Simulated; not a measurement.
# Al7InN8: band edges up the ladder, part 2 of 4

Aim: the gap, band edges and levels at named points of Al7InN8.

DFT PBEsol, scalar-relativistic, plane waves, PAW. Earlier steps stand in the parts before.

**3. Rough relaxation on the coarse mesh**

Contents of input.yaml:

```yaml
crystal:
  lattice:
    - [0.0, 0.0, -5.0238609]
    - [3.13978699, 5.43827059, 0.0]
    - [3.13978699, -5.43827059, 0.0]
  atoms:
    - { symbol: In, position: [0.0, 0.16666667, 0.33333333] }
    - { symbol: Al, position: [0.0, 0.16666667, 0.83333333] }
    - { symbol: Al, position: [0.0, 0.66666667, 0.33333333] }
    - { symbol: Al, position: [0.0, 0.66666667, 0.83333333] }
    - { symbol: Al, position: [0.5, 0.33333333, 0.66666667] }
    - { symbol: Al, position: [0.5, 0.33333333, 0.16666667] }
    - { symbol: Al, position: [0.5, 0.83333333, 0.66666667] }
    - { symbol: Al, position: [0.5, 0.83333333, 0.16666667] }
    - { symbol: "N", position: [0.62, 0.16666667, 0.33333333] }
    - { symbol: "N", position: [0.62, 0.16666667, 0.83333333] }
    - { symbol: "N", position: [0.62, 0.66666667, 0.33333333] }
    - { symbol: "N", position: [0.62, 0.66666667, 0.83333333] }
    - { symbol: "N", position: [0.12, 0.33333333, 0.66666667] }
    - { symbol: "N", position: [0.12, 0.33333333, 0.16666667] }
    - { symbol: "N", position: [0.12, 0.83333333, 0.66666667] }
    - { symbol: "N", position: [0.12, 0.83333333, 0.16666667] }
basis:
  ecutwfc: 420
kpoints:
  mp_grid: { grid: [4, 6, 6] }
hamiltonian:
  xc: pbesol
scf:
  occupations: { method: gaussian, width: 0.1 }
output:
  forces: true
  stress: true
  eigenvalues: true
relax:
  adjacent_minimum: "off"
  f_tol: 0.05
  max_steps: 80
  cell: { stress_tol: 0.5 }
```

Launch:

```console
$ dft run input.yaml --threads 4 --pin off --max-ram 10240MiB --backend cpu --events-out ev --progress --plain --runs-dir out
```

Log:

```text
Warning: RAYON_NUM_THREADS=4 ignored (pool sized by the plan → 4); use --threads N
Engine: dft, x86_64-unknown-linux-gnu
Pseudopotentials: kind: paw
Pseudopotential: In, paw, valence charge 13, recommended cutoff 420 eV (normal), In.paw
Pseudopotential: Al, paw, valence charge 3, recommended cutoff 420 eV (normal), Al.paw
Pseudopotential: N, paw, valence charge 5, recommended cutoff 420 eV (normal), N.paw
Functional definition: PBEsol
  exchange = pbesol_x
  correlation = pbesol_c
Crystal: 16 atoms, lattice volume = 171.565 Å³
Basis set: ecut = 420 eV, 3389 PW (Γ), exchange–correlation on 72×90×90 points (8 copies of the dense FFT grid, shifted against one another)
Bands: 53, of which v1, the nominal top of the filled ones, is band 37 counted from 1 (36 counted from 0)
Symmetry: 6 space group operations
Space group: P3m1 (ITA 156), of the structure as read, at distance tolerance 5.6e-5 Å
k-points: 24 of 144 (time reversal used)
Non-local potential: In, projectors of the file, l = 0: 2, l = 1: 2, l = 2: 2, l = 3: 2
Non-local potential: Al, projectors of the file, l = 0: 2, l = 1: 2, l = 2: 1
Non-local potential: N, projectors of the file, l = 0: 2, l = 1: 2, l = 2: 1
PAW form: soft (Blöchl's): semilocal exchange-correlation on the pseudo side does not see the compensation charge
PAW frozen core: In, regenerated for the run's functional, and the local potential with it (the file was generated under x = pbe(κ = 0.804, μ = 0.2195149727645171), c = pbe(β = 0.06672455060314922))
PAW frozen core: Al, regenerated for the run's functional, and the local potential with it (the file was generated under x = pbe(κ = 0.804, μ = 0.2195149727645171), c = pbe(β = 0.06672455060314922))
PAW frozen core: N, regenerated for the run's functional, and the local potential with it (the file was generated under x = pbe(κ = 0.804, μ = 0.2195149727645171), c = pbe(β = 0.06672455060314922))
PAW one-centre angular grid: In, 590 points (default); XC on 64 Gauss nodes
PAW one-centre angular grid: Al, 110 points (default); XC on 64 Gauss nodes
PAW one-centre angular grid: N, 110 points (default); XC on 64 Gauss nodes
Initial density: superposition of atomic densities (neutral atoms: chi_scale 0, normalization atom), corrected by the library's trained network
Initial wavefunctions: pseudopotential atomic-orbital guess
Functional: x = pbesol(κ = 0.804, μ = 0.12345679012345678), c = pbesol(β = 0.046)
SCF iter   1: F=—  HF=-12243.367314 eV  |F-HF|=—  |Δ(HF+E_count)|=         —  Δρ=1.12e-2  dr2=2.29e-1  ethr=1.77e-3  ⟨swp⟩=8.2  Hψ=6372  notcnv=0  defer=17
preconditioner: auto → Resta (q_TF=auto, 2.372 Å⁻¹)  ε∞=4.1  [insulator: Δε(μ)=3.368 eV  Ē_g=13.745 eV  σ=0.100 eV  W_gap=1.00  n_scr=44 (ndim 8)  ℏωp=24.4 eV  f_vac=0.000  D(μ)=0.00/eV (n_scr^D=0)  ε∞_Penn≈4.1]
SCF iter   2: F=—  HF=-12243.301636 eV  |F-HF|=—  |Δ(HF+E_count)|=   6.57e-2  Δρ=1.96e-3  dr2=6.08e-3  ethr=3.09e-4  ⟨swp⟩=2.1  Hψ=2090  notcnv=0  defer=186
SCF iter   3: F=—  HF=-12243.300381 eV  |F-HF|=—  |Δ(HF+E_count)|=   1.26e-3  Δρ=9.91e-4  dr2=1.83e-3  ethr=8.22e-6  ⟨swp⟩=1.6  Hψ=1380  notcnv=0  defer=186
SCF iter   4: F=—  HF=-12243.299918 eV  |F-HF|=—  |Δ(HF+E_count)|=   4.63e-4  Δρ=1.82e-4  dr2=5.72e-5  ethr=2.47e-6  ⟨swp⟩=2.2  Hψ=1697  notcnv=0  defer=186
SCF iter   5: F=—  HF=-12243.299285 eV  |F-HF|=—  |Δ(HF+E_count)|=   6.33e-4  Δρ=7.50e-5  dr2=1.10e-5  ethr=7.73e-8  ⟨swp⟩=2.0  Hψ=1937  notcnv=0  defer=186
SCF iter   6: F=—  HF=-12243.299284 eV  |F-HF|=—  |Δ(HF+E_count)|=   8.00e-7  Δρ=3.67e-5  dr2=2.17e-6  ethr=1.48e-8  ⟨swp⟩=2.0  Hψ=1934  notcnv=0  defer=186
SCF iter   7: F=-12243.299283 eV  HF=-12243.299283 eV  |F-HF|=5.35e-9  |Δ(HF+E_count)|=   4.53e-7  Δρ=6.49e-6  dr2=5.10e-8  ethr=1.35e-10  ⟨swp⟩=12.2  Hψ=7136  notcnv=0
SCF 1 converged in 7 iterations: F = -12243.299283 eV  dr2 = 5.10e-8
relax step   1: F+E_penalty+E_count = -12243.29928334 eV  Δ(F+E_penalty+E_count) = +0.000e0 eV  max|allowed force component| = 5.567e0 eV/Å  Δτ_max = 0.0000 Å  P = +9.410 GPa  Ω = 171.565 Å³  (7 SCF iters, dr2 threshold 1.00e-7 eV, accepted)
Crystal: 16 atoms, lattice volume = 175.979 Å³
Basis set: ecut = 420 eV, 3461 PW (Γ), exchange–correlation on 72×90×90 points (8 copies of the dense FFT grid, shifted against one another)
Initial density: handed on by an earlier stage of this run
Initial wavefunctions: those handed on with the density
iter 1 solved again at ethr=5.38e-4 eV; its pass at ethr=3.10e-3 eV (dr2=3.98e-1 eV) is discarded
SCF iter   1: F=—  HF=-12245.055127 eV  |F-HF|=—  |Δ(HF+E_count)|=         —  Δρ=1.35e-2  dr2=3.98e-1  ethr=5.38e-4  ⟨swp⟩=2.1  Hψ=7458  notcnv=0
preconditioner: auto → Resta (q_TF=auto, 2.361 Å⁻¹)  ε∞=4.2  [insulator: Δε(μ)=3.161 eV  Ē_g=13.538 eV  σ=0.100 eV  W_gap=1.00  n_scr=44 (ndim 8)  ℏωp=24.1 eV  f_vac=0.000  D(μ)=0.00/eV (n_scr^D=0)  ε∞_Penn≈4.2]
SCF iter   2: F=—  HF=-12244.942611 eV  |F-HF|=—  |Δ(HF+E_count)|=   1.13e-1  Δρ=5.25e-3  dr2=6.52e-2  ethr=5.37e-4  ⟨swp⟩=2.3  Hψ=2160  notcnv=0
SCF iter   3: F=—  HF=-12244.922321 eV  |F-HF|=—  |Δ(HF+E_count)|=   2.03e-2  Δρ=1.80e-3  dr2=5.97e-3  ethr=8.81e-5  ⟨swp⟩=2.1  Hψ=1805  notcnv=0
SCF iter   4: F=—  HF=-12244.920964 eV  |F-HF|=—  |Δ(HF+E_count)|=   1.36e-3  Δρ=5.46e-4  dr2=5.01e-4  ethr=8.07e-6  ⟨swp⟩=2.0  Hψ=1917  notcnv=0
SCF iter   5: F=—  HF=-12244.920356 eV  |F-HF|=—  |Δ(HF+E_count)|=   6.08e-4  Δρ=2.38e-4  dr2=9.14e-5  ethr=6.77e-7  ⟨swp⟩=2.3  Hψ=1794  notcnv=0
SCF iter   6: F=—  HF=-12244.920343 eV  |F-HF|=—  |Δ(HF+E_count)|=   1.30e-5  Δρ=5.15e-5  dr2=5.24e-6  ethr=1.24e-7  ⟨swp⟩=2.1  Hψ=1847  notcnv=0
SCF iter   7: F=-12244.920343 eV  HF=-12244.920343 eV  |F-HF|=5.40e-7  |Δ(HF+E_count)|=   2.08e-8  Δρ=2.02e-5  dr2=9.17e-7  ethr=2.16e-9  ⟨swp⟩=9.5  Hψ=6161  notcnv=0
SCF 2 converged in 7 iterations: F = -12244.920343 eV  dr2 = 9.17e-7
relax step   2: F+E_penalty+E_count = -12244.92034251 eV  Δ(F+E_penalty+E_count) = -1.621e0 eV  max|allowed force component| = 1.172e0 eV/Å  Δτ_max = 0.1611 Å  P = +0.617 GPa  Ω = 175.979 Å³  energy of the carried Pulay correction = -1.428e-2 eV  (7 SCF iters, dr2 threshold 1.60e-6 eV, accepted)
Crystal: 16 atoms, lattice volume = 176.303 Å³
iter 1 solved again at ethr=3.43e-5 eV; its pass at ethr=3.10e-3 eV (dr2=2.54e-2 eV) is discarded
SCF iter   1: F=—  HF=-12245.044872 eV  |F-HF|=—  |Δ(HF+E_count)|=         —  Δρ=3.41e-3  dr2=2.75e-2  ethr=3.43e-5  ⟨swp⟩=2.5  Hψ=4903  notcnv=0
preconditioner: auto → Resta (q_TF=auto, 2.361 Å⁻¹)  ε∞=4.1  [insulator: Δε(μ)=3.143 eV  Ē_g=13.566 eV  σ=0.100 eV  W_gap=1.00  n_scr=44 (ndim 8)  ℏωp=24.1 eV  f_vac=0.000  D(μ)=0.00/eV (n_scr^D=0)  ε∞_Penn≈4.1]
SCF iter   2: F=—  HF=-12245.037268 eV  |F-HF|=—  |Δ(HF+E_count)|=   7.60e-3  Δρ=1.45e-3  dr2=4.93e-3  ethr=3.43e-5  ⟨swp⟩=2.8  Hψ=1873  notcnv=0
SCF iter   3: F=—  HF=-12245.035779 eV  |F-HF|=—  |Δ(HF+E_count)|=   1.49e-3  Δρ=5.52e-4  dr2=5.51e-4  ethr=6.66e-6  ⟨swp⟩=2.0  Hψ=1844  notcnv=0
SCF iter   4: F=—  HF=-12245.035103 eV  |F-HF|=—  |Δ(HF+E_count)|=   6.76e-4  Δρ=1.47e-4  dr2=3.10e-5  ethr=7.44e-7  ⟨swp⟩=2.1  Hψ=1801  notcnv=0
SCF iter   5: F=—  HF=-12245.035101 eV  |F-HF|=—  |Δ(HF+E_count)|=   2.55e-6  Δρ=4.94e-5  dr2=4.03e-6  ethr=4.19e-8  ⟨swp⟩=2.7  Hψ=2083  notcnv=0
SCF iter   6: F=-12245.035100 eV  HF=-12245.035100 eV  |F-HF|=6.46e-8  |Δ(HF+E_count)|=   6.27e-7  Δρ=1.12e-5  dr2=2.69e-7  ethr=2.16e-9  ⟨swp⟩=9.4  Hψ=6140  notcnv=0
SCF 3 converged in 6 iterations: F = -12245.035100 eV  dr2 = 2.69e-7
relax step   3: F+E_penalty+E_count = -12245.03510009 eV  Δ(F+E_penalty+E_count) = -1.148e-1 eV  max|allowed force component| = 4.906e-1 eV/Å  Δτ_max = 0.0346 Å  P = -0.020 GPa  Ω = 176.303 Å³  energy of the carried Pulay correction = -1.532e-2 eV  (6 SCF iters, dr2 threshold 1.60e-6 eV, accepted)
Crystal: 16 atoms, lattice volume = 176.276 Å³
iter 1 solved again at ethr=9.75e-6 eV; its pass at ethr=3.10e-3 eV (dr2=7.22e-3 eV) is discarded
SCF iter   1: F=—  HF=-12245.053707 eV  |F-HF|=—  |Δ(HF+E_count)|=         —  Δρ=1.87e-3  dr2=7.75e-3  ethr=9.75e-6  ⟨swp⟩=2.0  Hψ=4885  notcnv=0
preconditioner: auto → Resta (q_TF=auto, 2.361 Å⁻¹)  ε∞=4.1  [insulator: Δε(μ)=3.125 eV  Ē_g=13.572 eV  σ=0.100 eV  W_gap=1.00  n_scr=44 (ndim 8)  ℏωp=24.1 eV  f_vac=0.000  D(μ)=0.00/eV (n_scr^D=0)  ε∞_Penn≈4.1]
SCF iter   2: F=—  HF=-12245.051547 eV  |F-HF|=—  |Δ(HF+E_count)|=   2.16e-3  Δρ=8.20e-4  dr2=1.48e-3  ethr=9.75e-6  ⟨swp⟩=2.7  Hψ=1933  notcnv=0
SCF iter   3: F=—  HF=-12245.050558 eV  |F-HF|=—  |Δ(HF+E_count)|=   9.89e-4  Δρ=3.49e-4  dr2=2.08e-4  ethr=1.99e-6  ⟨swp⟩=2.0  Hψ=1873  notcnv=0
SCF iter   4: F=—  HF=-12245.050514 eV  |F-HF|=—  |Δ(HF+E_count)|=   4.33e-5  Δρ=9.06e-5  dr2=1.05e-5  ethr=2.81e-7  ⟨swp⟩=2.1  Hψ=1759  notcnv=0
SCF iter   5: F=-12245.050513 eV  HF=-12245.050513 eV  |F-HF|=2.13e-7  |Δ(HF+E_count)|=   9.24e-7  Δρ=1.85e-5  dr2=5.73e-7  ethr=2.16e-9  ⟨swp⟩=9.7  Hψ=6365  notcnv=0
SCF 4 converged in 5 iterations: F = -12245.050513 eV  dr2 = 5.73e-7
relax step   4: F+E_penalty+E_count = -12245.05051319 eV  Δ(F+E_penalty+E_count) = -1.541e-2 eV  max|allowed force component| = 2.902e-2 eV/Å  Δτ_max = 0.0281 Å  P = -0.065 GPa  Ω = 176.276 Å³  energy of the carried Pulay correction = -1.523e-2 eV  (5 SCF iters, dr2 threshold 1.60e-6 eV, accepted)
Initial wavefunctions: pseudopotential atomic-orbital guess (no wavefunctions were taken with the density)
iter 1 solved again at ethr=9.71e-8 eV; its pass at ethr=3.10e-3 eV (dr2=7.18e-5 eV) is discarded
SCF iter   1: F=—  HF=-12245.067890 eV  |F-HF|=—  |Δ(HF+E_count)|=         —  Δρ=1.72e-4  dr2=9.06e-6  ethr=9.71e-8  ⟨swp⟩=3.0  Hψ=9722  notcnv=0
preconditioner: auto → Resta (q_TF=auto, 2.361 Å⁻¹)  ε∞=4.1  [insulator: Δε(μ)=3.110 eV  Ē_g=13.577 eV  σ=0.100 eV  W_gap=1.00  n_scr=44 (ndim 8)  ℏωp=24.1 eV  f_vac=0.000  D(μ)=0.00/eV (n_scr^D=0)  ε∞_Penn≈4.1]
SCF iter   2: F=—  HF=-12245.067338 eV  |F-HF|=—  |Δ(HF+E_count)|=   5.53e-4  Δρ=8.29e-5  dr2=1.85e-6  ethr=1.22e-8  ⟨swp⟩=2.0  Hψ=2046  notcnv=0
SCF iter   3: F=—  HF=-12245.067341 eV  |F-HF|=—  |Δ(HF+E_count)|=   3.21e-6  Δρ=2.64e-5  dr2=1.87e-7  ethr=2.50e-9  ⟨swp⟩=2.0  Hψ=2026  notcnv=0
SCF iter   4: F=-12245.067342 eV  HF=-12245.067342 eV  |F-HF|=2.37e-9  |Δ(HF+E_count)|=   3.45e-7  Δρ=1.93e-6  dr2=6.50e-9  ethr=2.16e-11  ⟨swp⟩=7.0  Hψ=5603  notcnv=0
SCF 5 converged in 4 iterations: F = -12245.067342 eV  dr2 = 6.50e-9
relax step   5: F+E_penalty+E_count = -12245.06734151 eV  Δ(F+E_penalty+E_count) = -1.683e-2 eV  max|allowed force component| = 2.922e-2 eV/Å  Δτ_max = 0.0000 Å  P = +0.076 GPa  Ω = 176.276 Å³  stress off target by 8.60e-2 GPa  SCF on the basis re-selected at this cell (its energy is not comparable with the rows above)  (4 SCF iters)
basis re-selected at this cell: Δ(F+E_penalty+E_count) = -1.683e-2 eV, ΔP = +0.142 GPa vs the last step (what re-selecting the basis moved, of the pressure what is left beyond the Pulay correction that the steps carried, after the strain that the cell walked since its last selection, with what the two solves' SCF thresholds leave and, on support functions, any second-order correction that the steps lacked; it is no measure of the basis error at this ecutwfc). This SCF's stress stands 8.60e-2 GPa from its target on what of the cell is left free (relax.cell.stress_tol is 5.00e-1 GPa) and its largest allowed force component is 2.92e-2 eV/Å (relax.f_tol is 5.00e-2 eV/Å): within both
SCF converged after 4 iterations
Free energy (F): -12245.067342 eV
Harris-Foulkes:  -12245.067342 eV  (|F-HF|=2.37e-9)
Internal energy: -12245.067342 eV  (E = F + TS)
E sigma→0 (E₀):  -12245.067342 eV
Fermi energy:    9.107670 eV
--- Per-component energies (eV) ---
  E_band       = 95.003105
  E_kinetic    = 1483.762217
  E_local      = -3128.902653  (includes V_loc(G=0)·N_el)
  E_nonlocal   = 805.245466
  E_hartree    = 1175.391686
  E_xc         = -976.672945
  E_vxc        = -926.916733  (∫ρ·V_xc dr)
  E_paw        = -8253.090094  (= ΣΔE_a)
  E_vpaw       = -488.969015  (= ΣTr[D̂ρ^β])
  E_aug_tail   = 0.000776  (compensation charges beyond the density's cutoff)
  E_ewald      = -3351.396461
  E_core_change = 0.594666  (= ΣΔE_core)
  E_smearing   = -0.000000  (= −TS)
  E_closure    = -0.000000  (closes the sum)
  Σ components = -12245.067342   (vs F -12245.067342, Δ=0.00e0)
--- Forces (eV/Å), atoms counted from 1 ---
  atom   1  In     0.00000000     0.00000000    -0.00783268
  atom   2  Al     0.00240687     0.00138961     0.00145781
  atom   3  Al    -0.00240687     0.00138961     0.00145781
  atom   4  Al     0.00000000    -0.00277922     0.00145781
  atom   5  Al    -0.02382961     0.01375803    -0.00296078
  atom   6  Al    -0.00000000    -0.02751606    -0.00296078
  atom   7  Al    -0.00000000     0.00000000    -0.02921444
  atom   8  Al     0.02382961     0.01375803    -0.00296078
  atom   9  N      0.00000000    -0.00000000    -0.00754126
  atom  10  N     -0.00043360    -0.00025034     0.00161000
  atom  11  N      0.00043360    -0.00025034     0.00161000
  atom  12  N      0.00000000     0.00050067     0.00161000
  atom  13  N     -0.00154021     0.00088924     0.01371145
  atom  14  N     -0.00000000    -0.00177849     0.01371145
  atom  15  N     -0.00000000     0.00000000     0.00318066
  atom  16  N      0.00154021     0.00088924     0.01371145
  max |Σ_I F_I| component: 4.77e-5 eV/Å
--- Stress (GPa, compression-positive) ---
        0.085976      -0.000000       0.000000
       -0.000000       0.085976      -0.000000
        0.000000      -0.000000       0.056511
  P = ⅓ Tr σ = 0.0762 GPa (0.762 kbar)
--- Band table (eV; the first three rows and the last of 24) ---
  k-point 0: bands = ["-7.5597", "-6.3943", "-6.3880", "-6.3880", "-5.6150", "-5.2736", "-5.2736", "-5.1954", "-4.9772", "-4.9772", "-3.9834", "-3.9834", "-3.8593", "1.4900", "2.0513", "2.0513", "2.0937", "3.1818", "3.3552", "3.3552", "4.0970", "4.0970", "4.2209", "5.3068", "5.3527", "5.3527", "5.6014", "5.7474", "5.7474", "6.5810", "6.5810", "6.6500", "6.9000", "6.9000", "7.4083", "7.5514", "7.5514", "10.6617", "12.8892", "12.9353", "12.9353", "12.9997", "12.9997", "13.2090", "13.6541", "14.3162", "15.2611", "15.2611", "16.9445", "16.9445", "17.3018", "17.5680", "17.7697"]
  k-point 1: bands = ["-7.4825", "-6.4742", "-6.3846", "-6.3408", "-5.6892", "-5.3870", "-5.2907", "-5.1084", "-4.9807", "-4.9766", "-4.0923", "-3.9716", "-3.7644", "1.5916", "2.1849", "2.1987", "2.3158", "3.2976", "3.4260", "3.5235", "3.7887", "4.0626", "4.1395", "5.0803", "5.1234", "5.4158", "5.7155", "5.8067", "6.0032", "6.2402", "6.4159", "6.5663", "6.5768", "6.8729", "7.1087", "7.3897", "7.5265", "11.0932", "12.9339", "12.9770", "13.0787", "13.3039", "13.3755", "13.5631", "13.8932", "14.4470", "15.2820", "15.3797", "16.8314", "16.9641", "17.0661", "17.4643", "17.6916"]
  k-point 2: bands = ["-7.2707", "-6.6215", "-6.3775", "-6.3191", "-5.8895", "-5.4424", "-5.3248", "-5.0623", "-4.9868", "-4.9543", "-4.1906", "-3.9495", "-3.7023", "1.8900", "2.5461", "2.5605", "2.9336", "3.0978", "3.4836", "3.5213", "3.9778", "3.9979", "4.2349", "4.6540", "4.6657", "5.2265", "5.5931", "5.8597", "5.9120", "5.9457", "6.0085", "6.3004", "6.3472", "6.5877", "6.9115", "7.2568", "7.4535", "11.8948", "12.9123", "12.9936", "13.3801", "13.7682", "14.2274", "14.2712", "14.6084", "14.8857", "15.4046", "15.6177", "16.3432", "16.5927", "16.9034", "17.0517", "17.5761"]
  k-point 23: bands = ["-6.7120", "-6.4388", "-6.3591", "-5.9012", "-5.8892", "-5.7649", "-5.6708", "-5.2066", "-4.9798", "-4.9762", "-4.5105", "-4.4925", "-3.9569", "2.4791", "2.7039", "2.8811", "3.1888", "3.2729", "3.3049", "3.5271", "3.5548", "3.7114", "3.8901", "5.5388", "5.5419", "5.5860", "5.6357", "5.8363", "5.8710", "5.9883", "6.1743", "6.2242", "6.2879", "6.3003", "6.4368", "6.5945", "7.2304", "12.7888", "13.4571", "13.6639", "13.8656", "13.9190", "14.0588", "14.6211", "14.7665", "14.7818", "14.9702", "15.6661", "16.0754", "16.3291", "16.3757", "16.6651", "17.0748"]
--- Relaxed structure (4 steps of the walk, 4 accepted, 1 SCFs on fresh bases) ---
  F+E_penalty+E_count = -12245.06734151 eV   max|allowed force component| = 2.922e-2 eV/Å   (the final SCF, on the basis selected at the relaxed cell)
  cell:  # Å, volume = 176.2765 Å³
    - [5.5575846498267255e-33, -3.68047260814515e-18, -5.08600326476137]
    - [3.163104731769632, 5.478658105086528, 3.984068497032723e-18]
    - [3.163104731769632, -5.478658105086528, -3.984068497032726e-18]
  atoms:
    - { symbol: In, position: [-0.0017981906359098958, 0.16666666666666663, 0.3333333333333333] }
    - { symbol: Al, position: [0.0015438152583661109, 0.1671398909867166, 0.8335699454933585] }
    - { symbol: Al, position: [0.0015438152583661104, 0.6664300545066415, 0.33286010901328317] }
    - { symbol: Al, position: [0.0015438152583661104, 0.6664300545066416, 0.8335699454933584] }
    - { symbol: Al, position: [0.49867064457446625, 0.3369988530893293, 0.6739977061786588] }
    - { symbol: Al, position: [0.49867064457446625, 0.3369988530893294, 0.16300114691067052] }
    - { symbol: Al, position: [0.5025721675883758, 0.8333333333333334, 0.6666666666666666] }
    - { symbol: Al, position: [0.49867064457446625, 0.8260022938213412, 0.16300114691067052] }
    - { symbol: N, position: [0.576751887722683, 0.16666666666666663, 0.3333333333333333] }
    - { symbol: N, position: [0.624463926404117, 0.16523119568971284, 0.8326155978448566] }
    - { symbol: N, position: [0.624463926404117, 0.6673844021551434, 0.33476880431028694] }
    - { symbol: N, position: [0.624463926404117, 0.6673844021551435, 0.8326155978448565] }
    - { symbol: N, position: [0.12875729644502656, 0.34728927892917305, 0.6945785578583461] }
    - { symbol: N, position: [0.12875729644502656, 0.3472892789291731, 0.15271072107082684] }
    - { symbol: N, position: [0.12216708727892323, 0.8333333333333334, 0.6666666666666666] }
    - { symbol: N, position: [0.12875729644502656, 0.8054214421416538, 0.15271072107082684] }
```

It took 52 s on 4 threads of Intel Xeon at 2.50GHz (Skylake/Cascade Lake), shared host; peak memory 0.64 GiB.

Step by step:

| step | energy from step 1 (eV/cell) | largest force component (eV/Å) | pressure (GPa) | volume (Å³) |
| --- | --- | --- | --- | --- |
| 1 | 0.0000 | 5.5675 | 9.41 | 171.56 |
| 2 | -1.6211 | 1.1724 | 0.62 | 175.98 |
| 3 | -1.7358 | 0.4906 | -0.02 | 176.30 |
| 4 | -1.7512 | 0.0290 | -0.07 | 176.28 |
| 5 | -1.7681 | 0.0292 | 0.08 | 176.28 |

Step 1 is the start. Step 5 repeats the geometry before it on a plane-wave basis chosen anew for that cell, so its energy need not be comparable with the rows above.

|  | before | after | change |
| --- | --- | --- | --- |
| a (Å) | 5.024 | 5.086 | +1.2 % |
| b (Å) | 6.280 | 6.326 | +0.7 % |
| c (Å) | 6.280 | 6.326 | +0.7 % |
| volume (Å³/atom) | 10.72 | 11.02 | +2.7 % |
| shortest distance (Å) | 1.909 | 1.869 | -2.1 % |
| space group (0.01 Å) | P3m1 | P3m1 | same |

The run keeps the 6 symmetry operations of the start, so it could not have lowered the symmetry.

[end of part 2 of 4]
